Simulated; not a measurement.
# Ti2Ag: one candidate of a structure search, part 2 of 3

Aim: relax a trial structure of Ti2Ag and see where it ends.

DFT PBE, scalar-relativistic, plane waves, PAW.

## (3) Rough relaxation on the coarse mesh

Changes to input.yaml since step 2:

```diff
@@ -25 +25,6 @@
   eigenvalues: true
+relax:
+  adjacent_minimum: "off"
+  f_tol: 0.04
+  max_steps: 70
+  cell: { stress_tol: 0.4 }
```

Started as:

```
> dft run input.yaml --threads 1 --pin off --max-ram 2560MiB --backend cpu --events-out ev --progress --plain --runs-dir out
```

The program printed:

```text
Warning: RAYON_NUM_THREADS=1 ignored (pool sized by the plan → 1); use --threads N
Engine: dft, aarch64-unknown-linux-gnu
Pseudopotentials: kind: paw
Pseudopotential: Ti, paw, valence charge 12, recommended cutoff 420 eV (normal), Ti.paw
Pseudopotential: Ag, paw, valence charge 19, recommended cutoff 420 eV (normal), Ag.paw
Functional definition: PBE
  parameter kappa = 0.804
  parameter beta = 0.06672455060314922
  exchange = pbe_x(kappa = kappa, mu = beta*pi^2/3)
  correlation = pbe_c(beta = beta)
Crystal: 6 atoms, lattice volume = 97.074 Å³
Basis set: ecut = 420 eV, 1903 PW (Γ), exchange–correlation on 48×48×128 points (8 copies of the dense FFT grid, shifted against one another)
Bands: 52, of which v1, the nominal top of the filled ones, is band 43 counted from 1 (42 counted from 0)
Symmetry: 16 space group operations
Space group: P42/nmc (ITA 137), of the structure as read, at distance tolerance 4.6e-5 Å
k-points: 20 of 72
Non-local potential: Ti, projectors of the file, l = 0: 3, l = 1: 2, l = 2: 3, l = 3: 1
Non-local potential: Ag, projectors of the file, l = 0: 3, l = 1: 2, l = 2: 2, l = 3: 1
PAW form: soft (Blöchl's): semilocal exchange-correlation on the pseudo side does not see the compensation charge
PAW one-centre angular grid: Ti, 590 points (default); XC on 64 Gauss nodes
PAW one-centre angular grid: Ag, 590 points (default); XC on 64 Gauss nodes
Initial density: superposition of atomic densities (neutral atoms: chi_scale 0, normalization atom), corrected by the library's trained network
Initial wavefunctions: pseudopotential atomic-orbital guess
Functional: x = pbe(κ = 0.804, μ = 0.2195149727645171), c = pbe(β = 0.06672455060314922)
SCF iter   1: F=—  HF=-25162.327190 eV  |F-HF|=—  |Δ(HF+E_count)|=         —  Δρ=1.27e-2  dr2=1.23e-1  ethr=1.77e-3  ⟨swp⟩=4.8  Hψ=3270  notcnv=0
preconditioner: auto → Kerker (q_TF=auto, 2.674 Å⁻¹)  [metal: Δε(μ)=0.014 eV  Ē_g=6.318 eV  σ=0.100 eV  W_gap=0.08  n_scr=26 (ndim 8)  ℏωp=23.2 eV  f_vac=0.000  D(μ)=8.63/eV (n_scr^D=102)]
SCF iter   2: F=—  HF=-25162.311505 eV  |F-HF|=—  |Δ(HF+E_count)|=   1.57e-2  Δρ=6.83e-3  dr2=4.00e-2  ethr=1.43e-4  ⟨swp⟩=2.0  Hψ=1365  notcnv=0  defer=39
SCF iter   3: F=—  HF=-25162.306731 eV  |F-HF|=—  |Δ(HF+E_count)|=   4.77e-3  Δρ=1.50e-3  dr2=2.75e-3  ethr=4.66e-5  ⟨swp⟩=2.0  Hψ=1171  notcnv=0  defer=39
SCF iter   4: F=—  HF=-25162.306480 eV  |F-HF|=—  |Δ(HF+E_count)|=   2.52e-4  Δρ=3.97e-4  dr2=1.53e-4  ethr=3.19e-6  ⟨swp⟩=2.0  Hψ=1260  notcnv=0  defer=39
SCF iter   5: F=—  HF=-25162.306463 eV  |F-HF|=—  |Δ(HF+E_count)|=   1.70e-5  Δρ=1.30e-4  dr2=1.33e-5  ethr=1.78e-7  ⟨swp⟩=2.0  Hψ=1371  notcnv=0  defer=39
SCF iter   6: F=—  HF=-25162.306349 eV  |F-HF|=—  |Δ(HF+E_count)|=   1.14e-4  Δρ=4.13e-5  dr2=1.47e-6  ethr=1.55e-8  ⟨swp⟩=2.1  Hψ=1754  notcnv=0  defer=39
SCF iter   7: F=-25162.306349 eV  HF=-25162.306349 eV  |F-HF|=4.84e-8  |Δ(HF+E_count)|=   2.53e-8  Δρ=1.26e-5  dr2=9.82e-8  ethr=1.16e-10  ⟨swp⟩=8.2  Hψ=4349  notcnv=0
SCF 1 converged in 7 iterations: F = -25162.306349 eV  dr2 = 9.82e-8
relax step   1: F+E_penalty+E_count = -25162.30634895 eV  Δ(F+E_penalty+E_count) = +0.000e0 eV  max|allowed force component| = 1.145e1 eV/Å  Δτ_max = 0.0000 Å  P = +75.285 GPa  Ω = 97.074 Å³  (7 SCF iters, dr2 threshold 1.00e-7 eV, accepted)
Crystal: 6 atoms, lattice volume = 108.194 Å³
Basis set: ecut = 420 eV, 2111 PW (Γ), exchange–correlation on 48×48×128 points (8 copies of the dense FFT grid, shifted against one another)
Initial density: handed on by an earlier stage of this run
Initial wavefunctions: those handed on with the density
iter 1 solved again at ethr=1.03e-3 eV; its pass at ethr=3.10e-3 eV (dr2=8.83e-1 eV) is discarded
SCF iter   1: F=—  HF=-25172.250386 eV  |F-HF|=—  |Δ(HF+E_count)|=         —  Δρ=3.00e-2  dr2=8.89e-1  ethr=1.03e-3  ⟨swp⟩=1.1  Hψ=5260  notcnv=0
preconditioner: auto → Kerker (q_TF=auto, 2.626 Å⁻¹)  [metal: Δε(μ)=0.085 eV  Ē_g=5.597 eV  σ=0.100 eV  W_gap=0.44  n_scr=26 (ndim 8)  ℏωp=22.0 eV  f_vac=0.000  D(μ)=5.07/eV (n_scr^D=48)]
SCF iter   2: F=—  HF=-25172.141650 eV  |F-HF|=—  |Δ(HF+E_count)|=   1.09e-1  Δρ=1.54e-2  dr2=2.86e-1  ethr=1.03e-3  ⟨swp⟩=2.8  Hψ=1417  notcnv=0
SCF iter   3: F=—  HF=-25172.095274 eV  |F-HF|=—  |Δ(HF+E_count)|=   4.64e-2  Δρ=3.64e-3  dr2=4.19e-2  ethr=3.32e-4  ⟨swp⟩=2.0  Hψ=1481  notcnv=0  defer=31
SCF iter   4: F=—  HF=-25172.084939 eV  |F-HF|=—  |Δ(HF+E_count)|=   1.03e-2  Δρ=1.23e-3  dr2=3.61e-3  ethr=4.87e-5  ⟨swp⟩=2.0  Hψ=1284  notcnv=0  defer=31
SCF iter   5: F=—  HF=-25172.084375 eV  |F-HF|=—  |Δ(HF+E_count)|=   5.63e-4  Δρ=4.32e-4  dr2=1.85e-4  ethr=4.19e-6  ⟨swp⟩=2.0  Hψ=1368  notcnv=0  defer=31
SCF iter   6: F=—  HF=-25172.084036 eV  |F-HF|=—  |Δ(HF+E_count)|=   3.40e-4  Δρ=1.42e-4  dr2=1.95e-5  ethr=2.15e-7  ⟨swp⟩=2.0  Hψ=1828  notcnv=0  defer=31
SCF iter   7: F=—  HF=-25172.084038 eV  |F-HF|=—  |Δ(HF+E_count)|=   2.27e-6  Δρ=4.09e-5  dr2=1.90e-6  ethr=2.26e-8  ⟨swp⟩=3.0  Hψ=1747  notcnv=0  defer=31
SCF iter   8: F=-25172.084038 eV  HF=-25172.084038 eV  |F-HF|=1.05e-8  |Δ(HF+E_count)|=   1.37e-7  Δρ=8.27e-6  dr2=6.64e-8  ethr=6.98e-10  ⟨swp⟩=9.8  Hψ=4396  notcnv=0
the search or the solves at the SCF's close seem to have found levels that the self-consistency loop had missed (the run counts 1). By its estimate they hold under 1e-12 electrons; where the run keeps them, the occupations were computed again with them
SCF 2 converged in 8 iterations: F = -25172.084038 eV  dr2 = 6.64e-8
relax step   2: F+E_penalty+E_count = -25172.08403819 eV  Δ(F+E_penalty+E_count) = -9.778e0 eV  max|allowed force component| = 5.038e0 eV/Å  Δτ_max = 0.1980 Å  P = +25.816 GPa  Ω = 108.194 Å³  energy of the carried Pulay correction = -5.649e-3 eV  (8 SCF iters, dr2 threshold 6.00e-7 eV, accepted)
Crystal: 6 atoms, lattice volume = 110.903 Å³
Basis set: ecut = 420 eV, 2185 PW (Γ), exchange–correlation on 48×48×128 points (8 copies of the dense FFT grid, shifted against one another)
iter 1 solved again at ethr=5.37e-4 eV; its pass at ethr=3.10e-3 eV (dr2=4.62e-1 eV) is discarded
SCF iter   1: F=—  HF=-25175.233405 eV  |F-HF|=—  |Δ(HF+E_count)|=         —  Δρ=1.93e-2  dr2=4.60e-1  ethr=5.37e-4  ⟨swp⟩=1.0  Hψ=4951  notcnv=0
preconditioner: auto → Kerker (q_TF=auto, 2.615 Å⁻¹)  [metal: Δε(μ)=0.003 eV  Ē_g=4.888 eV  σ=0.100 eV  W_gap=0.02  n_scr=28 (ndim 8)  ℏωp=21.7 eV  f_vac=0.000  D(μ)=7.02/eV (n_scr^D=74)]
SCF iter   2: F=—  HF=-25175.196615 eV  |F-HF|=—  |Δ(HF+E_count)|=   3.68e-2  Δρ=1.11e-2  dr2=2.28e-1  ethr=5.35e-4  ⟨swp⟩=1.4  Hψ=1058  notcnv=0
SCF iter   3: F=—  HF=-25175.157039 eV  |F-HF|=—  |Δ(HF+E_count)|=   3.96e-2  Δρ=2.03e-3  dr2=9.97e-3  ethr=2.66e-4  ⟨swp⟩=2.2  Hψ=1433  notcnv=0
SCF iter   4: F=—  HF=-25175.154573 eV  |F-HF|=—  |Δ(HF+E_count)|=   2.47e-3  Δρ=9.68e-4  dr2=1.06e-3  ethr=1.16e-5  ⟨swp⟩=2.0  Hψ=1535  notcnv=0
SCF iter   5: F=—  HF=-25175.154507 eV  |F-HF|=—  |Δ(HF+E_count)|=   6.61e-5  Δρ=2.00e-4  dr2=7.26e-5  ethr=1.23e-6  ⟨swp⟩=2.0  Hψ=1332  notcnv=0
SCF iter   6: F=—  HF=-25175.154012 eV  |F-HF|=—  |Δ(HF+E_count)|=   4.95e-4  Δρ=7.98e-5  dr2=6.80e-6  ethr=8.44e-8  ⟨swp⟩=2.0  Hψ=1375  notcnv=0
SCF iter   7: F=—  HF=-25175.154011 eV  |F-HF|=—  |Δ(HF+E_count)|=   4.28e-7  Δρ=2.43e-5  dr2=6.01e-7  ethr=7.90e-9  ⟨swp⟩=2.0  Hψ=1602  notcnv=0
SCF iter   8: F=-25175.154011 eV  HF=-25175.154011 eV  |F-HF|=5.54e-9  |Δ(HF+E_count)|=   1.66e-7  Δρ=6.58e-6  dr2=4.19e-8  ethr=6.98e-10  ⟨swp⟩=8.8  Hψ=3860  notcnv=0
SCF 3 converged in 8 iterations: F = -25175.154011 eV  dr2 = 4.19e-8
relax step   3: F+E_penalty+E_count = -25175.15401125 eV  Δ(F+E_penalty+E_count) = -3.070e0 eV  max|allowed force component| = 1.553e0 eV/Å  Δτ_max = 0.1622 Å  P = +12.287 GPa  Ω = 110.903 Å³  energy of the carried Pulay correction = -6.935e-3 eV  (8 SCF iters, dr2 threshold 6.00e-7 eV, accepted)
[... from here on, the SCF cycles and remarks between the steps are left out ...]
relax step   4: F+E_penalty+E_count = -25175.92994660 eV  Δ(F+E_penalty+E_count) = -7.759e-1 eV  max|allowed force component| = 2.086e-1 eV/Å  Δτ_max = 0.0468 Å  P = +5.082 GPa  Ω = 115.693 Å³  energy of the carried Pulay correction = -9.128e-3 eV  (7 SCF iters, dr2 threshold 6.00e-7 eV, accepted)
relax step   5: F+E_penalty+E_count = -25176.29116142 eV  Δ(F+E_penalty+E_count) = -3.612e-1 eV  max|allowed force component| = 2.124e-1 eV/Å  Δτ_max = 0.0016 Å  P = +0.535 GPa  Ω = 119.219 Å³  energy of the carried Pulay correction = -1.068e-2 eV  (7 SCF iters, dr2 threshold 6.00e-7 eV, accepted)
relax step   6: F+E_penalty+E_count = -25176.61327558 eV  Δ(F+E_penalty+E_count) = -3.221e-1 eV  max|allowed force component| = 4.312e-1 eV/Å  Δτ_max = 0.0071 Å  P = -1.761 GPa  Ω = 119.002 Å³  energy of the carried Pulay correction = -1.059e-2 eV  (7 SCF iters, dr2 threshold 6.00e-7 eV, accepted)
relax step   7: F+E_penalty+E_count = -25176.93192852 eV  Δ(F+E_penalty+E_count) = -3.187e-1 eV  max|allowed force component| = 1.436e-1 eV/Å  Δτ_max = 0.0258 Å  P = -3.682 GPa  Ω = 116.210 Å³  energy of the carried Pulay correction = -9.359e-3 eV  (7 SCF iters, dr2 threshold 6.00e-7 eV, accepted)
relax step   8: F+E_penalty+E_count = -25177.05490027 eV  Δ(F+E_penalty+E_count) = -1.230e-1 eV  max|allowed force component| = 7.840e-1 eV/Å  Δτ_max = 0.0118 Å  P = +1.588 GPa  Ω = 107.087 Å³  energy of the carried Pulay correction = -5.114e-3 eV  (8 SCF iters, dr2 threshold 6.00e-7 eV, accepted)
relax step   9: F+E_penalty+E_count = -25177.11604065 eV  Δ(F+E_penalty+E_count) = -6.114e-2 eV  max|allowed force component| = 4.862e-2 eV/Å  Δτ_max = 0.0273 Å  P = -0.662 GPa  Ω = 107.621 Å³  energy of the carried Pulay correction = -5.373e-3 eV  (7 SCF iters, dr2 threshold 6.00e-7 eV, accepted)
relax step  10: F+E_penalty+E_count = -25177.11635679 eV  Δ(F+E_penalty+E_count) = -3.161e-4 eV  max|allowed force component| = 2.636e-3 eV/Å  Δτ_max = 0.0024 Å  P = +0.730 GPa  Ω = 106.855 Å³  energy of the carried Pulay correction = -5.002e-3 eV  (6 SCF iters, dr2 threshold 6.00e-7 eV, rejected (line search))
relax step  11: F+E_penalty+E_count = -25177.11759382 eV  Δ(F+E_penalty+E_count) = -1.553e-3 eV  max|allowed force component| = 2.261e-4 eV/Å  Δτ_max = 0.0024 Å  P = +0.004 GPa  Ω = 107.085 Å³  energy of the carried Pulay correction = -5.113e-3 eV  (7 SCF iters, accepted)
relax step  12: F+E_penalty+E_count = -25177.81369627 eV  Δ(F+E_penalty+E_count) = -6.961e-1 eV  max|allowed force component| = 3.522e-2 eV/Å  Δτ_max = 0.0000 Å  P = +7.444 GPa  Ω = 107.085 Å³  stress off target by 2.05e1 GPa  SCF on the basis re-selected at this cell (its energy is not comparable with the rows above)  (8 SCF iters)
relax step  13: F+E_penalty+E_count = -25178.04915504 eV  Δ(F+E_penalty+E_count) = -2.355e-1 eV  max|allowed force component| = 1.234e-3 eV/Å  Δτ_max = 0.0010 Å  P = +5.435 GPa  Ω = 108.259 Å³  energy of the carried Pulay correction = -3.314e-4 eV  (7 SCF iters, dr2 threshold 6.00e-7 eV, accepted)
relax step  14: F+E_penalty+E_count = -25178.35982583 eV  Δ(F+E_penalty+E_count) = -3.107e-1 eV  max|allowed force component| = 1.484e-4 eV/Å  Δτ_max = 0.0005 Å  P = +3.571 GPa  Ω = 109.027 Å³  energy of the carried Pulay correction = -6.248e-4 eV  (7 SCF iters, dr2 threshold 6.00e-7 eV, accepted)
relax step  15: F+E_penalty+E_count = -25178.70072979 eV  Δ(F+E_penalty+E_count) = -3.409e-1 eV  max|allowed force component| = 6.350e-2 eV/Å  Δτ_max = 0.0021 Å  P = +2.456 GPa  Ω = 108.737 Å³  energy of the carried Pulay correction = -6.803e-4 eV  (7 SCF iters, dr2 threshold 6.00e-7 eV, accepted)
relax step  16: F+E_penalty+E_count = -25178.91351036 eV  Δ(F+E_penalty+E_count) = -2.128e-1 eV  max|allowed force component| = 4.403e-2 eV/Å  Δτ_max = 0.0048 Å  P = +1.369 GPa  Ω = 108.963 Å³  energy of the carried Pulay correction = -8.749e-4 eV  (7 SCF iters, dr2 threshold 6.00e-7 eV, accepted)
relax step  17: F+E_penalty+E_count = -25178.97468481 eV  Δ(F+E_penalty+E_count) = -6.117e-2 eV  max|allowed force component| = 6.871e-2 eV/Å  Δτ_max = 0.0112 Å  P = -0.499 GPa  Ω = 110.639 Å³  energy of the carried Pulay correction = -1.500e-3 eV  (7 SCF iters, dr2 threshold 6.00e-7 eV, accepted)
relax step  18: F+E_penalty+E_count = -25178.97701982 eV  Δ(F+E_penalty+E_count) = -2.335e-3 eV  max|allowed force component| = 3.265e-2 eV/Å  Δτ_max = 0.0063 Å  P = -0.074 GPa  Ω = 109.843 Å³  energy of the carried Pulay correction = -1.251e-3 eV  (6 SCF iters, dr2 threshold 6.00e-7 eV, accepted)
relax step  19: F+E_penalty+E_count = -25179.00235014 eV  Δ(F+E_penalty+E_count) = -2.533e-2 eV  max|allowed force component| = 3.318e-2 eV/Å  Δτ_max = 0.0000 Å  P = +0.404 GPa  Ω = 109.843 Å³  stress off target by 1.14e0 GPa  SCF on the basis re-selected at this cell (its energy is not comparable with the rows above)  (6 SCF iters)
relax step  20: F+E_penalty+E_count = -25179.00549773 eV  Δ(F+E_penalty+E_count) = -3.148e-3 eV  max|allowed force component| = 5.340e-3 eV/Å  Δτ_max = 0.0033 Å  P = -0.127 GPa  Ω = 110.529 Å³  energy of the carried Pulay correction = -1.425e-4 eV  (6 SCF iters, dr2 threshold 6.00e-7 eV, accepted)
iter 1 solved again at ethr=1.02e-7 eV; its pass at ethr=3.10e-3 eV (dr2=8.79e-5 eV) is discarded
SCF iter   1: F=—  HF=-25179.005799 eV  |F-HF|=—  |Δ(HF+E_count)|=         —  Δρ=8.38e-5  dr2=4.14e-7  ethr=1.02e-7  ⟨swp⟩=3.2  Hψ=5793  notcnv=0
preconditioner: auto → Kerker (q_TF=auto, 2.617 Å⁻¹)  [metal: Δε(μ)=0.033 eV  Ē_g=4.522 eV  σ=0.100 eV  W_gap=0.18  n_scr=38 (ndim 8)  ℏωp=21.8 eV  f_vac=0.000  D(μ)=4.88/eV (n_scr^D=40)]
SCF iter   2: F=—  HF=-25179.005617 eV  |F-HF|=—  |Δ(HF+E_count)|=   1.82e-4  Δρ=4.26e-5  dr2=1.34e-7  ethr=4.82e-10  ⟨swp⟩=2.4  Hψ=1636  notcnv=0
SCF iter   3: F=—  HF=-25179.005625 eV  |F-HF|=—  |Δ(HF+E_count)|=   7.92e-6  Δρ=2.67e-6  dr2=1.73e-8  ethr=1.56e-10  ⟨swp⟩=1.3  Hψ=1051  notcnv=0
iter 4 did not close the SCF: its close was put off for the readings that it lacked (scf_convergence_deferred on its scf_iter line)
SCF iter   4: F=-25179.005625 eV  HF=-25179.005625 eV  |F-HF|=4.54e-9  |Δ(HF+E_count)|=   5.11e-9  Δρ=1.53e-6  dr2=3.26e-9  ethr=2.02e-11  ⟨swp⟩=1.9  Hψ=1116  notcnv=0
iter 5 did not close the SCF: its close was put off for the readings that it lacked (scf_convergence_deferred on its scf_iter line)
SCF iter   5: F=-25179.005625 eV  HF=-25179.005625 eV  |F-HF|=1.78e-10  |Δ(HF+E_count)|=   6.09e-9  Δρ=2.17e-7  dr2=1.94e-10  ethr=3.79e-12  ⟨swp⟩=2.0  Hψ=1396  notcnv=0
SCF iter   6: F=-25179.005625 eV  HF=-25179.005625 eV  |F-HF|=1.09e-11  |Δ(HF+E_count)|=  2.18e-11  Δρ=1.29e-7  dr2=1.89e-11  ethr=1.00e-12  ⟨swp⟩=2.1  Hψ=2541  notcnv=0
SCF 21 converged in 6 iterations: F = -25179.005625 eV  dr2 = 1.89e-11
relax step  21: F+E_penalty+E_count = -25179.00562471 eV  Δ(F+E_penalty+E_count) = -1.270e-4 eV  max|allowed force component| = 5.321e-3 eV/Å  Δτ_max = 0.0000 Å  P = -0.131 GPa  Ω = 110.529 Å³  stress off target by 1.52e-1 GPa  SCF on the basis re-selected at this cell (its energy is not comparable with the rows above)  (6 SCF iters)
basis re-selected at this cell: Δ(F+E_penalty+E_count) = -1.270e-4 eV, ΔP = -0.005 GPa vs the last step (what re-selecting the basis moved, of the pressure what is left beyond the Pulay correction that the steps carried, after the strain that the cell walked since its last selection, with what the two solves' SCF thresholds leave and, on support functions, any second-order correction that the steps lacked; it is no measure of the basis error at this ecutwfc). This SCF's stress stands 1.52e-1 GPa from its target on what of the cell is left free (relax.cell.stress_tol is 4.00e-1 GPa) and its largest allowed force component is 5.32e-3 eV/Å (relax.f_tol is 4.00e-2 eV/Å): within both
SCF converged after 6 iterations
Free energy (F): -25179.005625 eV
Harris-Foulkes:  -25179.005625 eV  (|F-HF|=1.09e-11)
Internal energy: -25178.981224 eV  (E = F + TS)
E sigma→0 (E₀):  -25178.993425 eV
Entropy (-TS):   -0.024400 eV (-4.067 meV/atom)
Fermi energy:    13.519322 eV
--- Per-component energies (eV) ---
  E_band       = -1239.885673
  E_kinetic    = 2143.889643
  E_local      = -8740.713147  (includes V_loc(G=0)·N_el)
  E_nonlocal   = 191.981484
  E_hartree    = 3814.071385
  E_xc         = -759.415971
  E_vxc        = -957.271289  (∫ρ·V_xc dr)
  E_paw        = -11993.731192  (= ΣΔE_a)
  E_vpaw       = -1505.916572  (= ΣTr[D̂ρ^β])
  E_aug_tail   = 0.001165  (compensation charges beyond the density's cutoff)
  E_ewald      = -9835.064590
  E_smearing   = -0.024400  (= −TS)
  E_closure    = 0.000000  (closes the sum)
  Σ components = -25179.005625   (vs F -25179.005625, Δ=0.00e0)
--- Forces (eV/Å), atoms counted from 1 ---
  atom   1  Ti     0.00000000     0.00000000     0.00532102
  atom   2  Ti     0.00000000     0.00000000     0.00532102
  atom   3  Ti     0.00000000     0.00000000    -0.00532102
  atom   4  Ti     0.00000000     0.00000000    -0.00532102
  atom   5  Ag     0.00000000     0.00000000     0.00000000
  atom   6  Ag     0.00000000     0.00000000    -0.00000000
  max |Σ_I F_I| component: 1.29e-26 eV/Å
--- Stress (GPa, compression-positive) ---
       -0.152367       0.000000       0.000000
        0.000000      -0.152367       0.000000
        0.000000       0.000000      -0.089187
  P = ⅓ Tr σ = -0.1313 GPa (-1.313 kbar)
--- Band table (eV; the first three rows and the last of 20) ---
  k-point 0: bands = ["-78.6565", "-78.6565", "-43.2434", "-43.2423", "-43.1057", "-43.1045", "-42.1726", "-42.1724", "-42.0320", "-42.0320", "-42.0320", "-42.0320", "-19.6509", "-19.6492", "-19.2997", "-19.2997", "-19.2451", "-19.2451", "-19.1931", "-19.1912", "-19.1212", "-19.1212", "-19.0660", "-19.0660", "7.0496", "7.4064", "7.6389", "7.6433", "7.8929", "8.2828", "8.4122", "9.6004", "9.6004", "9.6046", "9.6046", "10.2334", "10.2335", "10.2948", "10.6357", "11.3134", "11.9714", "12.0459", "12.7281", "13.4528", "13.5688", "13.6937", "14.9960", "14.9960", "15.0779", "15.0779", "15.6070", "15.8382"]
  k-point 1: bands = ["-78.6565", "-78.6565", "-43.2428", "-43.2428", "-43.1051", "-43.1051", "-42.1725", "-42.1725", "-42.0320", "-42.0320", "-42.0320", "-42.0320", "-19.6501", "-19.6501", "-19.2997", "-19.2997", "-19.2451", "-19.2451", "-19.1922", "-19.1922", "-19.1212", "-19.1212", "-19.0660", "-19.0660", "7.2111", "7.2111", "7.6412", "7.6412", "7.9487", "7.9487", "9.3018", "9.3018", "9.6013", "9.6013", "9.6037", "9.6037", "10.2335", "10.2335", "11.1807", "11.1807", "12.0118", "12.0118", "13.1500", "13.1500", "13.5588", "13.5588", "15.0281", "15.0281", "15.0432", "15.0432", "15.6942", "15.6942"]
  k-point 2: bands = ["-78.6543", "-78.6543", "-43.2182", "-43.2173", "-43.0987", "-43.0976", "-42.1700", "-42.1698", "-42.0628", "-42.0628", "-42.0297", "-42.0297", "-19.6358", "-19.6314", "-19.4591", "-19.4152", "-19.2768", "-19.2320", "-19.2221", "-19.1815", "-19.1649", "-19.1543", "-19.1219", "-19.0667", "7.5567", "7.6807", "7.9419", "8.2016", "8.2424", "8.4535", "8.6639", "9.0275", "9.5653", "9.6340", "9.6368", "10.0128", "10.0130", "10.9358", "10.9363", "11.7503", "12.2857", "12.3481", "13.0250", "13.5183", "13.7854", "14.1252", "14.7346", "15.0457", "15.0892", "15.0994", "15.1285", "15.2105"]
  k-point 19: bands = ["-78.6385", "-78.6385", "-43.0471", "-43.0471", "-43.0471", "-43.0471", "-42.1520", "-42.1520", "-42.1427", "-42.1427", "-42.1427", "-42.1427", "-19.7714", "-19.7714", "-19.7712", "-19.7712", "-19.4685", "-19.4685", "-19.4681", "-19.4681", "-19.3080", "-19.3080", "-19.3080", "-19.3080", "7.7307", "7.7307", "8.4486", "8.4486", "8.4486", "8.4486", "9.1596", "9.1596", "10.9035", "10.9035", "11.4629", "11.4629", "11.4629", "11.4629", "12.3809", "12.3809", "12.4969", "12.4969", "15.0387", "15.0387", "15.2294", "15.2294", "15.7873", "15.7873", "15.7873", "15.7873", "17.6497", "17.6497"]
--- Relaxed structure (18 steps of the walk, 17 accepted, 3 SCFs on fresh bases) ---
  F+E_penalty+E_count = -25179.00562471 eV   max|allowed force component| = 5.321e-3 eV/Å   (the final SCF, on the basis selected at the relaxed cell)
  cell:  # Å, volume = 110.5294 Å³
    - [2.7978763077719737, 6.981329948216577e-34, 0.0]
    - [-5.278566546212534e-34, 2.7978763077719737, 0.0]
    - [0.0, 0.0, 14.119543879398192]
  atoms:
    - { symbol: Ti, position: [0.5, 1.5429018100898896e-37, 0.18116500078137862] }
    - { symbol: Ti, position: [0.5, -1.0028861765583085e-35, 0.6811650007813786] }
    - { symbol: Ti, position: [2.1157041070855102e-35, 0.5, 0.3188349992186214] }
    - { symbol: Ti, position: [1.2709653660613956e-35, 0.5, 0.8188349992186211] }
    - { symbol: Ag, position: [0.5, 0.5, 3.7569277480580337e-19] }
    - { symbol: Ag, position: [-4.1561917509291513e-35, -1.697191991098678e-36, 0.49999999999999994] }
```

It took 1.8 min on 1 thread of Arm Neoverse V2, shared host; peak memory 0.42 GiB.

Step by step:

| step | energy from step 1 (eV/cell) | largest force component (eV/Å) | pressure (GPa) | volume (Å³) |
| --- | --- | --- | --- | --- |
| 1 | 0.0000 | 11.4456 | 75.29 | 97.07 |
| 2 | -9.7777 | 5.0376 | 25.82 | 108.19 |
| 3 | -12.8477 | 1.5530 | 12.29 | 110.90 |
| 4 | -13.6236 | 0.2086 | 5.08 | 115.69 |
| 5 | -13.9848 | 0.2124 | 0.53 | 119.22 |
| 6 | -14.3069 | 0.4312 | -1.76 | 119.00 |
| 7 | -14.6256 | 0.1436 | -3.68 | 116.21 |
| 8 | -14.7486 | 0.7840 | 1.59 | 107.09 |
| 9 | -14.8097 | 0.0486 | -0.66 | 107.62 |
| 10 | -14.8100 | 0.0026 | 0.73 | 106.86 |
| 11 | -14.8112 | 0.0002 | 0.00 | 107.09 |
| 12 | -15.5073 | 0.0352 | 7.44 | 107.09 |
| 13 | -15.7428 | 0.0012 | 5.44 | 108.26 |
| 14 | -16.0535 | 0.0001 | 3.57 | 109.03 |
| 15 | -16.3944 | 0.0635 | 2.46 | 108.74 |
| 16 | -16.6072 | 0.0440 | 1.37 | 108.96 |
| 17 | -16.6683 | 0.0687 | -0.50 | 110.64 |
| 18 | -16.6707 | 0.0327 | -0.07 | 109.84 |
| 19 | -16.6960 | 0.0332 | 0.40 | 109.84 |
| 20 | -16.6991 | 0.0053 | -0.13 | 110.53 |
| 21 | -16.6993 | 0.0053 | -0.13 | 110.53 |

Step 1 is the start. Steps 12, 19, 21 each repeat the geometry before them on a plane-wave basis chosen anew, so the energy can jump there without any move. Step 10 was tried and not accepted.

|  | before | after | change |
| --- | --- | --- | --- |
| a (Å) | 3.251 | 2.798 | -13.9 % |
| b (Å) | 3.251 | 2.798 | -13.9 % |
| c (Å) | 9.187 | 14.120 | +53.7 % |
| volume (Å³/atom) | 16.18 | 18.42 | +13.9 % |
| shortest distance (Å) | 2.080 | 2.774 | +33.4 % |
| space group (0.01 Å) | P4_2/nmc | P4_2/nmc | same |

Forces and stress were held to the start's 16 operations: a distortion of lower symmetry was not tested.

(Continued in part 3 of 3.)
